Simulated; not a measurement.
# Al3BiO: what a guessed cell relaxes into

The task: take a trial cell of Al3BiO to zero force and stress.

Method: DFT PBE, scalar-relativistic, plane waves, PAW.

## 1. Starting point

The structure is cubic, space group Pm-3m (No. 221). Conventional cell: a = 4.267 Å, b = 4.267 Å, c = 4.267 Å, α = 90.00°, β = 90.00°, γ = 90.00°. Around Al (site symmetry 4/mmm) lie 2 Bi at 2.13 Å and 8 Al at 3.02 Å and 4 O at 3.02 Å. Around Bi (site symmetry m-3m) lie 6 Al at 2.13 Å. Around O (site symmetry m-3m) lie 12 Al at 3.02 Å.

Structure file:

```cif
data_structure
_symmetry_space_group_name_H-M 'P 1'
_symmetry_Int_Tables_number 1
_cell_length_a 4.2671
_cell_length_b 4.2671
_cell_length_c 4.2671
_cell_angle_alpha 90.000
_cell_angle_beta 90.000
_cell_angle_gamma 90.000
_cell_volume 77.70
loop_
_atom_site_label
_atom_site_type_symbol
_atom_site_fract_x
_atom_site_fract_y
_atom_site_fract_z
_atom_site_occupancy
Al1 Al 0.00000 0.50000 0.50000 1
Al2 Al 0.50000 0.00000 0.50000 1
Al3 Al 0.50000 0.50000 0.00000 1
Bi1 Bi 0.50000 0.50000 0.50000 1
O1 O 0.00000 0.00000 0.00000 1
```

The cell is invented: species swapped into a database cell of GdBPd3 (Pm-3m, No. 221), with O on the Gd sites, Bi on the B sites and Al on the Pd sites. Lengths come from tabulated atomic sizes and are only a guess.

## 2. Probe: one point on a coarse mesh

File input.yaml:

```yaml
crystal:
  lattice:
    - [4.2671466, 0.0, 0.0]
    - [0.0, 4.2671466, 0.0]
    - [0.0, 0.0, 4.2671466]
  atoms:
    - { symbol: Al, position: [0.0, 0.5, 0.5] }
    - { symbol: Al, position: [0.5, 0.0, 0.5] }
    - { symbol: Al, position: [0.5, 0.5, 0.0] }
    - { symbol: Bi, position: [0.5, 0.5, 0.5] }
    - { symbol: O, position: [0.0, 0.0, 0.0] }
basis:
  ecutwfc: 420
kpoints:
  mp_grid: { grid: [4, 4, 4] }
hamiltonian:
  xc: pbe
scf:
  occupations: { method: gaussian, width: 0.1 }
  lower_state_search: "off"
output:
  forces: true
  stress: true
  eigenvalues: true
```

Run with:

```
dft run input.yaml --threads 1 --pin off --max-ram 2560MiB --backend cpu --events-out ev --progress --plain --runs-dir out
```

Output, cut to the lines that bear on the results:

```text
Warning: RAYON_NUM_THREADS=1 ignored (pool sized by the plan → 1); use --threads N
[...]
Pseudopotentials: kind: paw
Pseudopotential: Al, paw, valence charge 3, recommended cutoff 420 eV (normal), Al.paw
Pseudopotential: Bi, paw, valence charge 15, recommended cutoff 420 eV (normal), Bi.paw
Pseudopotential: O, paw, valence charge 6, recommended cutoff 420 eV (normal), O.paw
Functional definition: PBE
[...]
Crystal: 5 atoms, lattice volume = 77.699 Å³
Basis set: ecut = 420 eV, 1503 PW (Γ), exchange–correlation on 60×60×60 points (8 copies of the dense FFT grid, shifted against one another)
Bands: 20, of which v1, the nominal top of the filled ones, is band 15 counted from 1 (14 counted from 0)
Symmetry: 48 space group operations
Space group: Pm-3m (ITA 221), of the structure as read, at distance tolerance 4.3e-5 Å
k-points: 10 of 64
[...]
SCF iter   1: F=—  HF=-14554.455125 eV  |F-HF|=—  |Δ(HF+E_count)|=         —  Δρ=8.08e-3  dr2=5.26e-2  ethr=1.77e-3  ⟨swp⟩=8.2  Hψ=1269  notcnv=0
[...]
SCF iter   6: F=-14554.443374 eV  HF=-14554.443374 eV  |F-HF|=3.75e-8  |Δ(HF+E_count)|=   2.60e-7  Δρ=7.35e-6  dr2=6.90e-8  ethr=3.33e-10  ⟨swp⟩=5.9  Hψ=1236  notcnv=0
[...]
SCF converged after 6 iterations
Free energy (F): -14554.443374 eV
[...]
E sigma→0 (E₀):  -14554.418941 eV
Entropy (-TS):   -0.048865 eV (-9.773 meV/atom)
Fermi energy:    11.589796 eV
[...]
--- Forces (eV/Å), atoms counted from 1 ---
  atom   1  Al     0.00000000     0.00000000    -0.00000000
  atom   2  Al    -0.00000000    -0.00000000     0.00000000
  atom   3  Al    -0.00000000    -0.00000000     0.00000000
  atom   4  Bi     0.00000000    -0.00000000     0.00000000
  atom   5  O     -0.00000000     0.00000000     0.00000000
[...]
--- Stress (GPa, compression-positive) ---
       85.898470       0.000000       0.000000
       -0.000000      85.898470       0.000000
        0.000000      -0.000000      85.898470
  P = ⅓ Tr σ = 85.8985 GPa (858.985 kbar)
--- Band table (eV; the first three rows and the last of 10) ---
  k-point 0: bands = ["-15.9068", "-15.9068", "-15.3435", "-15.3435", "-15.3435", "-6.7663", "-5.1878", "3.8423", "3.8423", "3.8423", "8.7355", "8.8427", "8.8427", "9.0857", "9.0857", "9.0857", "14.1538", "14.1538", "14.1538", "15.2994"]
[...]
```

Run time: 2.2 s. Hardware: 1 thread of Intel Xeon at 2.70GHz, shared host; peak memory 0.34 GiB.

From the probe: pressure 85.9 GPa, largest force 0.00 eV/Å, gap on this mesh none (metal). A cheap, loose relaxation comes first.

## 3. A loose first relaxation

Changes to input.yaml since step 2:

```diff
@@ -24 +24,6 @@
   eigenvalues: true
+relax:
+  adjacent_minimum: "off"
+  f_tol: 0.04
+  max_steps: 70
+  cell: { stress_tol: 0.4 }
```

Run with:

```
dft run input.yaml --threads 1 --pin off --max-ram 2560MiB --backend cpu --events-out ev --progress --plain --runs-dir out
```

Output:

```text
Warning: RAYON_NUM_THREADS=1 ignored (pool sized by the plan → 1); use --threads N
Engine: dft, x86_64-unknown-linux-gnu
[... 5 set-up lines as earlier in the session ...]
  parameter kappa = 0.804
  parameter beta = 0.06672455060314922
  exchange = pbe_x(kappa = kappa, mu = beta*pi^2/3)
  correlation = pbe_c(beta = beta)
Crystal: 5 atoms, lattice volume = 77.699 Å³
Basis set: ecut = 420 eV, 1503 PW (Γ), exchange–correlation on 60×60×60 points (8 copies of the dense FFT grid, shifted against one another)
Bands: 20, of which v1, the nominal top of the filled ones, is band 15 counted from 1 (14 counted from 0)
[... 2 set-up lines as earlier in the session ...]
k-points: 10 of 64
Non-local potential: Al, projectors of the file, l = 0: 2, l = 1: 2, l = 2: 1
Non-local potential: Bi, projectors of the file, l = 0: 2, l = 1: 2, l = 2: 2, l = 3: 2
Non-local potential: O, projectors of the file, l = 0: 2, l = 1: 2, l = 2: 1
PAW form: soft (Blöchl's): semilocal exchange-correlation on the pseudo side does not see the compensation charge
PAW one-centre angular grid: Al, 110 points (default); XC on 64 Gauss nodes
PAW one-centre angular grid: Bi, 590 points (default); XC on 64 Gauss nodes
PAW one-centre angular grid: O, 110 points (default); XC on 64 Gauss nodes
Initial density: superposition of atomic densities (neutral atoms: chi_scale 0, normalization atom), corrected by the library's trained network
Initial wavefunctions: pseudopotential atomic-orbital guess
Functional: x = pbe(κ = 0.804, μ = 0.2195149727645171), c = pbe(β = 0.06672455060314922)
SCF iter   1: F=—  HF=-14554.455125 eV  |F-HF|=—  |Δ(HF+E_count)|=         —  Δρ=8.08e-3  dr2=5.26e-2  ethr=1.77e-3  ⟨swp⟩=8.2  Hψ=1269  notcnv=0
preconditioner: auto → Kerker (q_TF=auto, 2.328 Å⁻¹)  [metal: Δε(μ)=0.028 eV  Ē_g=9.076 eV  σ=0.100 eV  W_gap=0.16  n_scr=18 (ndim 8)  ℏωp=18.8 eV  f_vac=0.000  D(μ)=9.84/eV (n_scr^D=146)]
SCF iter   2: F=—  HF=-14554.446361 eV  |F-HF|=—  |Δ(HF+E_count)|=   8.76e-3  Δρ=3.97e-3  dr2=1.31e-2  ethr=1.75e-4  ⟨swp⟩=1.9  Hψ=362  notcnv=0
SCF iter   3: F=—  HF=-14554.443797 eV  |F-HF|=—  |Δ(HF+E_count)|=   2.56e-3  Δρ=1.08e-3  dr2=1.26e-3  ethr=4.37e-5  ⟨swp⟩=2.6  Hψ=307  notcnv=0
SCF iter   4: F=—  HF=-14554.443576 eV  |F-HF|=—  |Δ(HF+E_count)|=   2.21e-4  Δρ=2.55e-4  dr2=9.11e-5  ethr=4.20e-6  ⟨swp⟩=2.2  Hψ=353  notcnv=0
SCF iter   5: F=—  HF=-14554.443374 eV  |F-HF|=—  |Δ(HF+E_count)|=   2.03e-4  Δρ=5.44e-5  dr2=1.85e-6  ethr=3.04e-7  ⟨swp⟩=2.9  Hψ=365  notcnv=0
SCF iter   6: F=-14554.443374 eV  HF=-14554.443374 eV  |F-HF|=3.75e-8  |Δ(HF+E_count)|=   2.60e-7  Δρ=7.35e-6  dr2=6.90e-8  ethr=3.33e-10  ⟨swp⟩=5.9  Hψ=1236  notcnv=0
SCF 1 converged in 6 iterations: F = -14554.443374 eV  dr2 = 6.90e-8
relax step   1: F+E_penalty+E_count = -14554.44337354 eV  Δ(F+E_penalty+E_count) = +0.000e0 eV  max|allowed force component| = 8.065e-29 eV/Å  Δτ_max = 0.0000 Å  P = +85.898 GPa  Ω = 77.699 Å³  (6 SCF iters, dr2 threshold 1.00e-7 eV, accepted)
Crystal: 5 atoms, lattice volume = 89.625 Å³
Basis set: ecut = 420 eV, 1743 PW (Γ), exchange–correlation on 60×60×60 points (8 copies of the dense FFT grid, shifted against one another)
Initial density: handed on by an earlier stage of this run
Initial wavefunctions: those handed on with the density
SCF iter   1: F=—  HF=-14559.528404 eV  |F-HF|=—  |Δ(HF+E_count)|=         —  Δρ=2.77e-2  dr2=1.14e0  ethr=3.10e-3  ⟨swp⟩=8.2  Hψ=1206  notcnv=0
preconditioner: auto → Kerker (q_TF=auto, 2.273 Å⁻¹)  [metal: Δε(μ)=0.042 eV  Ē_g=8.478 eV  σ=0.100 eV  W_gap=0.23  n_scr=18 (ndim 8)  ℏωp=17.5 eV  f_vac=0.000  D(μ)=6.97/eV (n_scr^D=80)]
SCF iter   2: F=—  HF=-14559.435966 eV  |F-HF|=—  |Δ(HF+E_count)|=   9.24e-2  Δρ=1.02e-2  dr2=1.82e-1  ethr=3.10e-3  ⟨swp⟩=1.1  Hψ=281  notcnv=0
SCF iter   3: F=—  HF=-14559.414407 eV  |F-HF|=—  |Δ(HF+E_count)|=   2.16e-2  Δρ=2.58e-3  dr2=4.97e-3  ethr=6.08e-4  ⟨swp⟩=1.0  Hψ=199  notcnv=0  defer=1
SCF iter   4: F=—  HF=-14559.413438 eV  |F-HF|=—  |Δ(HF+E_count)|=   9.69e-4  Δρ=8.13e-4  dr2=1.22e-3  ethr=1.66e-5  ⟨swp⟩=2.2  Hψ=297  notcnv=0  defer=1
SCF iter   5: F=—  HF=-14559.413317 eV  |F-HF|=—  |Δ(HF+E_count)|=   1.22e-4  Δρ=1.32e-4  dr2=2.98e-5  ethr=4.07e-6  ⟨swp⟩=1.0  Hψ=199  notcnv=0  defer=1
SCF iter   6: F=—  HF=-14559.413515 eV  |F-HF|=—  |Δ(HF+E_count)|=   1.99e-4  Δρ=7.77e-5  dr2=6.10e-6  ethr=9.92e-8  ⟨swp⟩=2.6  Hψ=353  notcnv=0  defer=1
SCF iter   7: F=-14559.413515 eV  HF=-14559.413515 eV  |F-HF|=1.65e-7  |Δ(HF+E_count)|=   3.28e-7  Δρ=1.41e-5  dr2=3.48e-7  ethr=1.67e-9  ⟨swp⟩=5.9  Hψ=1090  notcnv=0
SCF 2 converged in 7 iterations: F = -14559.413515 eV  dr2 = 3.48e-7
relax step   2: F+E_penalty+E_count = -14559.41351487 eV  Δ(F+E_penalty+E_count) = -4.970e0 eV  max|allowed force component| = 6.457e-29 eV/Å  Δτ_max = 0.0000 Å  P = +51.496 GPa  Ω = 89.625 Å³  energy of the carried Pulay correction = -1.434e-2 eV  (7 SCF iters, dr2 threshold 5.00e-7 eV, accepted)
Crystal: 5 atoms, lattice volume = 102.713 Å³
Basis set: ecut = 420 eV, 2007 PW (Γ), exchange–correlation on 60×60×60 points (8 copies of the dense FFT grid, shifted against one another)
iter 1 solved again at ethr=2.15e-3 eV; its pass at ethr=3.10e-3 eV (dr2=6.46e-1 eV) is discarded
SCF iter   1: F=—  HF=-14562.672636 eV  |F-HF|=—  |Δ(HF+E_count)|=         —  Δρ=1.88e-2  dr2=6.38e-1  ethr=2.15e-3  ⟨swp⟩=1.0  Hψ=1422  notcnv=0
preconditioner: auto → Kerker (q_TF=auto, 2.222 Å⁻¹)  [metal: Δε(μ)=0.043 eV  Ē_g=6.739 eV  σ=0.100 eV  W_gap=0.24  n_scr=18 (ndim 8)  ℏωp=15.5 eV  f_vac=0.000  D(μ)=5.91/eV (n_scr^D=56)]
SCF iter   2: F=—  HF=-14562.625035 eV  |F-HF|=—  |Δ(HF+E_count)|=   4.76e-2  Δρ=8.16e-3  dr2=1.33e-1  ethr=2.13e-3  ⟨swp⟩=1.0  Hψ=200  notcnv=0
preconditioner: auto → Resta (q_TF=auto, 2.222 Å⁻¹)  ε∞=5.3  [insulator: Δε(μ)=0.180 eV  Ē_g=7.872 eV  σ=0.100 eV  W_gap=0.62  n_scr=18 (ndim 8)  ℏωp=16.4 eV  f_vac=0.000  D(μ)=5.31/eV (n_scr^D=56)  ε∞_Penn≈5.3]
SCF iter   3: F=—  HF=-14562.609193 eV  |F-HF|=—  |Δ(HF+E_count)|=   1.58e-2  Δρ=9.14e-4  dr2=1.47e-3  ethr=4.43e-4  ⟨swp⟩=1.0  Hψ=200  notcnv=0
SCF iter   4: F=—  HF=-14562.608958 eV  |F-HF|=—  |Δ(HF+E_count)|=   2.34e-4  Δρ=2.48e-4  dr2=7.89e-5  ethr=4.91e-6  ⟨swp⟩=2.1  Hψ=332  notcnv=0
SCF iter   5: F=—  HF=-14562.609752 eV  |F-HF|=—  |Δ(HF+E_count)|=   7.93e-4  Δρ=8.75e-5  dr2=8.48e-6  ethr=2.63e-7  ⟨swp⟩=2.9  Hψ=350  notcnv=0
SCF iter   6: F=—  HF=-14562.609752 eV  |F-HF|=—  |Δ(HF+E_count)|=   2.40e-7  Δρ=2.02e-5  dr2=5.74e-7  ethr=2.83e-8  ⟨swp⟩=2.0  Hψ=342  notcnv=0
SCF iter   7: F=-14562.609751 eV  HF=-14562.609751 eV  |F-HF|=1.05e-9  |Δ(HF+E_count)|=   5.72e-8  Δρ=1.93e-6  dr2=5.39e-9  ethr=1.67e-9  ⟨swp⟩=6.1  Hψ=918  notcnv=0
SCF 3 converged in 7 iterations: F = -14562.609751 eV  dr2 = 5.39e-9
relax step   3: F+E_penalty+E_count = -14562.60975150 eV  Δ(F+E_penalty+E_count) = -3.196e0 eV  max|allowed force component| = 2.856e-29 eV/Å  Δτ_max = 0.0000 Å  P = +29.050 GPa  Ω = 102.713 Å³  energy of the carried Pulay correction = -2.791e-2 eV  (7 SCF iters, dr2 threshold 5.00e-7 eV, accepted)
[... from here on, the SCF cycles and remarks between the steps are left out ...]
relax step   4: F+E_penalty+E_count = -14564.44627843 eV  Δ(F+E_penalty+E_count) = -1.837e0 eV  max|allowed force component| = 6.715e-30 eV/Å  Δτ_max = 0.0000 Å  P = +14.004 GPa  Ω = 117.017 Å³  energy of the carried Pulay correction = -4.070e-2 eV  (6 SCF iters, dr2 threshold 5.00e-7 eV, accepted)
relax step   5: F+E_penalty+E_count = -14565.24624695 eV  Δ(F+E_penalty+E_count) = -8.000e-1 eV  max|allowed force component| = 3.023e-29 eV/Å  Δτ_max = 0.0000 Å  P = +3.406 GPa  Ω = 132.592 Å³  energy of the carried Pulay correction = -5.271e-2 eV  (8 SCF iters, dr2 threshold 5.00e-7 eV, accepted)
relax step   6: F+E_penalty+E_count = -14565.31166339 eV  Δ(F+E_penalty+E_count) = -6.542e-2 eV  max|allowed force component| = 5.384e-28 eV/Å  Δτ_max = 0.0000 Å  P = +0.468 GPa  Ω = 138.507 Å³  energy of the carried Pulay correction = -5.684e-2 eV  (6 SCF iters, dr2 threshold 5.00e-7 eV, accepted)
relax step   7: F+E_penalty+E_count = -14565.31251608 eV  Δ(F+E_penalty+E_count) = -8.527e-4 eV  max|allowed force component| = 8.123e-29 eV/Å  Δτ_max = 0.0000 Å  P = +0.015 GPa  Ω = 139.547 Å³  energy of the carried Pulay correction = -5.754e-2 eV  (6 SCF iters, dr2 threshold 5.00e-7 eV, accepted)
relax step   8: F+E_penalty+E_count = -14566.34201281 eV  Δ(F+E_penalty+E_count) = -1.029e0 eV  max|allowed force component| = 1.088e-28 eV/Å  Δτ_max = 0.0000 Å  P = +7.093 GPa  Ω = 139.547 Å³  stress off target by 7.09e0 GPa  SCF on the basis re-selected at this cell (its energy is not comparable with the rows above)  (8 SCF iters)
relax step   9: F+E_penalty+E_count = -14566.95135519 eV  Δ(F+E_penalty+E_count) = -6.093e-1 eV  max|allowed force component| = 1.072e-28 eV/Å  Δτ_max = 0.0000 Å  P = +4.016 GPa  Ω = 157.486 Å³  energy of the carried Pulay correction = -1.981e-2 eV  (8 SCF iters, dr2 threshold 5.00e-7 eV, accepted)
relax step  10: F+E_penalty+E_count = -14567.17920486 eV  Δ(F+E_penalty+E_count) = -2.278e-1 eV  max|allowed force component| = 1.080e-28 eV/Å  Δτ_max = 0.0000 Å  P = +0.569 GPa  Ω = 176.395 Å³  energy of the carried Pulay correction = -4.557e-2 eV  (8 SCF iters, dr2 threshold 5.00e-7 eV, accepted)
relax step  11: F+E_penalty+E_count = -14567.18207496 eV  Δ(F+E_penalty+E_count) = -2.870e-3 eV  max|allowed force component| = 2.006e-29 eV/Å  Δτ_max = 0.0000 Å  P = +0.086 GPa  Ω = 179.962 Å³  energy of the carried Pulay correction = -4.992e-2 eV  (6 SCF iters, dr2 threshold 5.00e-7 eV, accepted)
relax step  12: F+E_penalty+E_count = -14567.27145675 eV  Δ(F+E_penalty+E_count) = -8.938e-2 eV  max|allowed force component| = 2.695e-29 eV/Å  Δτ_max = 0.0000 Å  P = +0.600 GPa  Ω = 179.962 Å³  stress off target by 6.00e-1 GPa  SCF on the basis re-selected at this cell (its energy is not comparable with the rows above)  (7 SCF iters)
relax step  13: F+E_penalty+E_count = -14567.27945357 eV  Δ(F+E_penalty+E_count) = -7.997e-3 eV  max|allowed force component| = 8.104e-29 eV/Å  Δτ_max = 0.0000 Å  P = +0.144 GPa  Ω = 184.605 Å³  energy of the carried Pulay correction = -2.622e-3 eV  (6 SCF iters, dr2 threshold 5.00e-7 eV, accepted)
iter 1 solved again at ethr=4.04e-6 eV; its pass at ethr=3.10e-3 eV (dr2=1.21e-3 eV) is discarded
SCF iter   1: F=—  HF=-14567.281649 eV  |F-HF|=—  |Δ(HF+E_count)|=         —  Δρ=1.05e-4  dr2=7.08e-6  ethr=4.04e-6  ⟨swp⟩=2.6  Hψ=1583  notcnv=0
eigensolver tolerance schedule: the retry pair's looser diagonalisation over-reported the residual by 170.18 of it (diagonalisation noise at 0.29 of the residual, at the tolerance the schedule requests for it); recorded, not acted on — ethr = c·dr2/N_el stays at c = 1.0e-1
preconditioner: auto → Kerker (q_TF=auto, 2.015 Å⁻¹)  [metal: Δε(μ)=0.037 eV  Ē_g=4.802 eV  σ=0.100 eV  W_gap=0.20  n_scr=26 (ndim 8)  ℏωp=11.6 eV  f_vac=0.004  D(μ)=6.04/eV (n_scr^D=32)]
SCF iter   2: F=—  HF=-14567.281904 eV  |F-HF|=—  |Δ(HF+E_count)|=   2.55e-4  Δρ=4.80e-5  dr2=7.07e-7  ethr=2.36e-8  ⟨swp⟩=2.3  Hψ=300  notcnv=0
SCF iter   3: F=—  HF=-14567.281970 eV  |F-HF|=—  |Δ(HF+E_count)|=   6.58e-5  Δρ=6.32e-6  dr2=3.31e-8  ethr=2.36e-9  ⟨swp⟩=2.0  Hψ=299  notcnv=0
SCF iter   4: F=—  HF=-14567.281971 eV  |F-HF|=—  |Δ(HF+E_count)|=   1.37e-6  Δρ=1.78e-6  dr2=1.16e-8  ethr=1.10e-10  ⟨swp⟩=2.0  Hψ=304  notcnv=0
iter 5 did not close the SCF: its close was put off for the readings that it lacked (scf_convergence_deferred on its scf_iter line)
SCF iter   5: F=-14567.281971 eV  HF=-14567.281971 eV  |F-HF|=1.35e-10  |Δ(HF+E_count)|=   1.56e-8  Δρ=6.94e-7  dr2=1.65e-9  ethr=3.86e-11  ⟨swp⟩=2.1  Hψ=285  notcnv=0
SCF iter   6: F=-14567.281971 eV  HF=-14567.281971 eV  |F-HF|=5.64e-11  |Δ(HF+E_count)|=   1.39e-9  Δρ=2.24e-7  dr2=1.31e-10  ethr=5.50e-12  ⟨swp⟩=3.5  Hψ=858  notcnv=0
SCF 14 converged in 6 iterations: F = -14567.281971 eV  dr2 = 1.31e-10
relax step  14: F+E_penalty+E_count = -14567.28197092 eV  Δ(F+E_penalty+E_count) = -2.517e-3 eV  max|allowed force component| = 1.079e-28 eV/Å  Δτ_max = 0.0000 Å  P = +0.146 GPa  Ω = 184.605 Å³  stress off target by 1.46e-1 GPa  SCF on the basis re-selected at this cell (its energy is not comparable with the rows above)  (6 SCF iters)
basis re-selected at this cell: Δ(F+E_penalty+E_count) = -2.517e-3 eV, ΔP = +0.002 GPa vs the last step (what re-selecting the basis moved, of the pressure what is left beyond the Pulay correction that the steps carried, after the strain that the cell walked since its last selection, with what the two solves' SCF thresholds leave and, on support functions, any second-order correction that the steps lacked; it is no measure of the basis error at this ecutwfc). This SCF's stress stands 1.46e-1 GPa from its target on what of the cell is left free (relax.cell.stress_tol is 4.00e-1 GPa) and its largest allowed force component is 1.08e-28 eV/Å (relax.f_tol is 4.00e-2 eV/Å): within both
SCF converged after 6 iterations
Free energy (F): -14567.281971 eV
Harris-Foulkes:  -14567.281971 eV  (|F-HF|=5.64e-11)
Internal energy: -14567.251753 eV  (E = F + TS)
E sigma→0 (E₀):  -14567.266862 eV
Entropy (-TS):   -0.030218 eV (-6.044 meV/atom)
Fermi energy:    1.860026 eV
--- Per-component energies (eV) ---
  E_band       = -252.636430
  E_kinetic    = 522.783135
  E_local      = -2844.498668  (includes V_loc(G=0)·N_el)
  E_nonlocal   = 643.214384
  E_hartree    = 1032.362100
  E_xc         = -332.393486
  E_vxc        = -308.958893  (∫ρ·V_xc dr)
  E_paw        = -12220.870518  (= ΣΔE_a)
  E_vpaw       = -329.902491  (= ΣTr[D̂ρ^β])
  E_aug_tail   = 0.001815  (compensation charges beyond the density's cutoff)
  E_ewald      = -1367.850516
  E_smearing   = -0.030218  (= −TS)
  E_closure    = 0.000000  (closes the sum)
  Σ components = -14567.281971   (vs F -14567.281971, Δ=0.00e0)
--- Forces (eV/Å), atoms counted from 1 ---
  atom   1  Al    -0.00000000     0.00000000     0.00000000
  atom   2  Al    -0.00000000     0.00000000    -0.00000000
  atom   3  Al     0.00000000     0.00000000    -0.00000000
  atom   4  Bi     0.00000000     0.00000000    -0.00000000
  atom   5  O      0.00000000     0.00000000     0.00000000
  max |Σ_I F_I| component: 1.34e-28 eV/Å
--- Stress (GPa, compression-positive) ---
        0.146045       0.000000      -0.000000
        0.000000       0.146045      -0.000000
       -0.000000      -0.000000       0.146045
  P = ⅓ Tr σ = 0.1460 GPa (1.460 kbar)
--- Band table (eV; the first three rows and the last of 10) ---
  k-point 0: bands = ["-20.5382", "-20.5382", "-20.4848", "-20.4848", "-20.4848", "-12.8896", "-9.4244", "-1.2170", "-1.2170", "-1.2170", "-0.9890", "-0.9890", "-0.9701", "1.6311", "1.6311", "1.6311", "4.5847", "4.5847", "4.5847", "4.8803"]
  k-point 1: bands = ["-20.5382", "-20.5371", "-20.4848", "-20.4848", "-20.4848", "-12.8889", "-9.3754", "-2.7774", "-1.1406", "-1.1406", "-0.9810", "-0.9449", "1.2891", "1.5910", "1.5910", "1.8271", "4.0039", "4.0039", "4.1191", "4.3228"]
  k-point 2: bands = ["-20.5382", "-20.5360", "-20.4849", "-20.4849", "-20.4848", "-12.8882", "-9.3239", "-3.3867", "-1.0566", "-1.0566", "-0.9861", "-0.8986", "1.5323", "1.5323", "1.8161", "3.5970", "3.6042", "3.6042", "3.7637", "4.4948"]
  k-point 9: bands = ["-20.5348", "-20.5348", "-20.4850", "-20.4850", "-20.4850", "-12.8863", "-9.1154", "-3.1825", "-3.1825", "-3.1825", "0.9717", "0.9717", "0.9717", "2.6696", "2.6696", "2.6696", "4.5135", "4.5135", "4.5135", "4.9395"]
--- Relaxed structure (11 steps of the walk, 11 accepted, 3 SCFs on fresh bases) ---
  F+E_penalty+E_count = -14567.28197092 eV   max|allowed force component| = 1.079e-28 eV/Å   (the final SCF, on the basis selected at the relaxed cell)
  cell:  # Å, volume = 184.6047 Å³
    - [5.6939575932436, -1.0205422528226946e-32, -1.4765462906968804e-33]
    - [-4.556028024691055e-33, 5.693957593243601, -1.9259299443872354e-34]
    - [6.997545464606956e-33, -1.9259299443872354e-34, 5.6939575932436]
  atoms:
    - { symbol: Al, position: [-2.9090213009250953e-37, 0.49999999999999994, 0.49999999999999994] }
    - { symbol: Al, position: [0.49999999999999994, 1.256168286765182e-37, 0.49999999999999994] }
    - { symbol: Al, position: [0.49999999999999994, 0.49999999999999994, 1.7630432056400966e-38] }
    - { symbol: Bi, position: [0.49999999999999994, 0.49999999999999994, 0.49999999999999994] }
    - { symbol: O, position: [2.1229978679260566e-37, -1.7189671326429704e-37, -9.990578208786117e-38] }
```

It took 37 s on 1 thread of Intel Xeon at 2.70GHz, shared host; peak memory 0.43 GiB.

Relaxation path:

| step | energy from step 1 (eV/cell) | largest force component (eV/Å) | pressure (GPa) | volume (Å³) |
| --- | --- | --- | --- | --- |
| 1 | 0.0000 | 0.0000 | 85.90 | 77.70 |
| 2 | -4.9701 | 0.0000 | 51.50 | 89.62 |
| 3 | -8.1664 | 0.0000 | 29.05 | 102.71 |
| 4 | -10.0029 | 0.0000 | 14.00 | 117.02 |
| 5 | -10.8029 | 0.0000 | 3.41 | 132.59 |
| 6 | -10.8683 | 0.0000 | 0.47 | 138.51 |
| 7 | -10.8691 | 0.0000 | 0.01 | 139.55 |
| 8 | -11.8986 | 0.0000 | 7.09 | 139.55 |
| 9 | -12.5080 | 0.0000 | 4.02 | 157.49 |
| 10 | -12.7358 | 0.0000 | 0.57 | 176.40 |
| 11 | -12.7387 | 0.0000 | 0.09 | 179.96 |
| 12 | -12.8281 | 0.0000 | 0.60 | 179.96 |
| 13 | -12.8361 | 0.0000 | 0.14 | 184.60 |
| 14 | -12.8386 | 0.0000 | 0.15 | 184.60 |

Step 1 is the start. Steps 8, 12, 14 each repeat the geometry before them on a plane-wave basis chosen anew, so the energy can jump there without any move.

|  | before | after | change |
| --- | --- | --- | --- |
| a (Å) | 4.267 | 5.694 | +33.4 % |
| b (Å) | 4.267 | 5.694 | +33.4 % |
| c (Å) | 4.267 | 5.694 | +33.4 % |
| volume (Å³/atom) | 15.54 | 36.92 | +137.6 % |
| shortest distance (Å) | 2.134 | 2.847 | +33.4 % |
| space group (0.01 Å) | Pm-3m | Pm-3m | same |

Forces and stress were held to the start's 48 operations: a distortion of lower symmetry was not tested.

(Continued in part 2 of 2.)
